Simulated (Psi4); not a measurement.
# InCl (SMILES [Cl][In]) at B3LYP/def2-TZVPPD (core potential, sweep point 5)

Aim: the vertical electron affinity of InCl at B3LYP/def2-TZVPPD (core potential, sweep point 5), from 2 runs. 

The calculation is run with Psi4 1.11.

**1. The molecule**

The species is InCl (2 atoms), meant as a singlet with charge 0. As SMILES, `[Cl][In]`. The coordinates come from a PBE0-D4/def2-TZVP relaxation.

Bond lengths: Cl1–In2 2.414 Å.

**2. The energy at B3LYP/def2-TZVPPD (core potential, sweep point 5)**

File clin.dat:

```
memory 1600 MB

molecule m {
  0 1
  Cl     0.000000     0.000000    -0.013930
  In     0.000000     0.000000     2.399590
  symmetry c1
}

set globals {
  puream true
  scf_type pk
  dft_radial_points 99
  dft_spherical_points 590
}

result = energy("b3lyp/def2-TZVPPD")
```

Launch:

```sh
$ psi4 -i clin.dat -o clin.out -n 1
```

clin.out:

```text
[...]
    !!!  WARNING: ECP capability is in beta. Please check occupations closely.  !!!
[...]
  Running in c1 symmetry.
[...]
  Nuclear repulsion =   78.274165620831809
[...]
  Multiplicity = 1
[...]
  Nalpha       = 19
  Nbeta        = 19
[...]
    Number of basis functions: 107
[...]
   @RKS iter   1:  -650.33494241832886   -7.49393e-01   6.32611e-03 DIIS/ADIIS
[...]
   @RKS iter   8:  -650.51962144914171   -3.77330e-08   4.75388e-07 DIIS
[...]
    Orbital Energies [Eh]
    ---------------------
    Doubly Occupied:
       1A   -101.473606     2A     -9.406390     3A     -7.163389
       4A     -7.161513     5A     -7.161513     6A     -4.683494
       7A     -3.086502     8A     -3.086502     9A     -3.079840
      10A     -0.793305    11A     -0.774015    12A     -0.774014
      13A     -0.768509    14A     -0.768509    15A     -0.740216
      16A     -0.386863    17A     -0.295595    18A     -0.295595
      19A     -0.263957
[...]
  @RKS Final Energy:  -650.51962144914171
   => Energetics <=
    Nuclear Repulsion Energy =             78.2741656208318091
    One-Electron Energy =               -1127.4714289869104960
    Two-Electron Energy =                 435.0873271307513050
    DFT Exchange-Correlation Energy =     -36.4096852138143703
    Empirical Dispersion Energy =           0.0000000000000000
    VV10 Nonlocal Energy =                  0.0000000000000000
    Total Energy =                       -650.5196214491417095
[...]
 Multipole Moments:
 ------------------------------------------------------------------------------------
     Multipole            Electronic (a.u.)      Nuclear  (a.u.)        Total (a.u.)
 ------------------------------------------------------------------------------------
 L = 1.  Multiply by 2.5417464519 to convert [e a0] to [Debye]
 Dipole X            :          0.0000003            0.0000000            0.0000003
 Dipole Y            :          0.0000004            0.0000000            0.0000004
 Dipole Z            :         38.5095226          -37.0969316            1.4125910
 Magnitude           :                                                    1.4125910
[...]
```

It took 14 s on 1 thread of Intel Xeon Platinum 8259CL at 2.50GHz (Skylake/Cascade Lake), shared host; peak memory 0.62 GiB.

**3. The doublet anion**

File input.dat:

```
memory 1.6 GB

molecule {
  -1 2
  Cl     0.000000     0.000000    -0.013930
  In     0.000000     0.000000     2.399590
  symmetry c1
}

set basis def2-TZVPPD
set reference uks
set puream true
set scf_type pk
set dft_radial_points 99
set dft_spherical_points 590
set maxiter 100

energy('b3lyp')
```

Launch:

```sh
$ psi4 -n 1 input.dat output.dat
```

output.dat:

```text
[...]
    !!!  WARNING: ECP capability is in beta. Please check occupations closely.  !!!
[...]
  Running in c1 symmetry.
[...]
  Nuclear repulsion =   78.274165620831809
[...]
  Multiplicity = 2
[...]
  Nalpha       = 20
  Nbeta        = 19
[...]
    Number of basis functions: 107
[...]
   @UKS iter   1:  -650.19787415941482   -6.12325e-01   7.39478e-03 DIIS/ADIIS
[...]
   @UKS iter  10:  -650.52970989850621   -1.91384e-08   1.07367e-07 DIIS
[...]
   @S^2 Observed:                7.523356854E-01
[...]
    Orbital Energies [Eh]
    ---------------------
    Alpha Occupied:
       1A   -101.300095     2A     -9.233509     3A     -6.990415
       4A     -6.988942     5A     -6.988546     6A     -4.468687
       7A     -2.873104     8A     -2.867820     9A     -2.867365
      10A     -0.608377    11A     -0.558130    12A     -0.557525
      13A     -0.557028    14A     -0.552792    15A     -0.543293
      16A     -0.203925    17A     -0.129278    18A     -0.128853
      19A     -0.081265    20A      0.054001
    Alpha Virtual:
      21A      0.094394    22A      0.120308    23A      0.127192
      24A      0.161860    25A      0.164626    26A      0.170440
[...]
  @UKS Final Energy:  -650.52970989850621
   => Energetics <=
    Nuclear Repulsion Energy =             78.2741656208318091
    One-Electron Energy =               -1134.8117665486338410
    Two-Electron Energy =                 442.5523632445417661
    DFT Exchange-Correlation Energy =     -36.5444722152459320
    Empirical Dispersion Energy =           0.0000000000000000
    VV10 Nonlocal Energy =                  0.0000000000000000
    Total Energy =                       -650.5297098985062121
  UHF NO Occupations:
  HONO-2 :   18  A 1.9999524
  HONO-1 :   19  A 1.9989320
[...]
 Multipole Moments:
 ------------------------------------------------------------------------------------
     Multipole            Electronic (a.u.)      Nuclear  (a.u.)        Total (a.u.)
 ------------------------------------------------------------------------------------
 L = 1.  Multiply by 2.5417464519 to convert [e a0] to [Debye]
 Dipole X            :          0.0000003            0.0000000            0.0000003
 Dipole Y            :         -0.0000002            0.0000000           -0.0000002
 Dipole Z            :         37.4456708          -37.0969316            0.3487391
 Magnitude           :                                                    0.3487391
[...]
```

Wall time 20 s (1 thread of Intel Xeon Platinum 8259CL at 2.50GHz (Skylake/Cascade Lake), shared host); peak memory 0.62 GiB.

**4. What came out**

Level: B3LYP/def2-TZVPPD (core potential, sweep point 5).

```
                                         quantity          value
                       singlet InCl: total energy  -650.51962 Eh
                      singlet InCl: dipole moment         3.59 D
                        singlet InCl: HOMO energy       -7.18 eV
                        singlet InCl: LUMO energy       -2.09 eV
                      singlet InCl: HOMO–LUMO gap        5.09 eV
                      doublet anion: total energy  -650.52971 Eh
doublet anion: HOMO energy (highest over α and β)        1.47 eV
 doublet anion: LUMO energy (lowest over α and β)        2.57 eV
                              doublet anion: ⟨S²⟩          0.752
vertical electron affinity (to the doublet anion)       0.275 eV
```

What this shows: At fixed nuclei the extra electron is bound by 0.27 eV (26.5 kJ/mol). The HOMO (doublet anion) lies at positive energy, 1.47 eV, from the functional's self-interaction, a short basis or an electron that isn't bound; only total energies against the neutral tell.
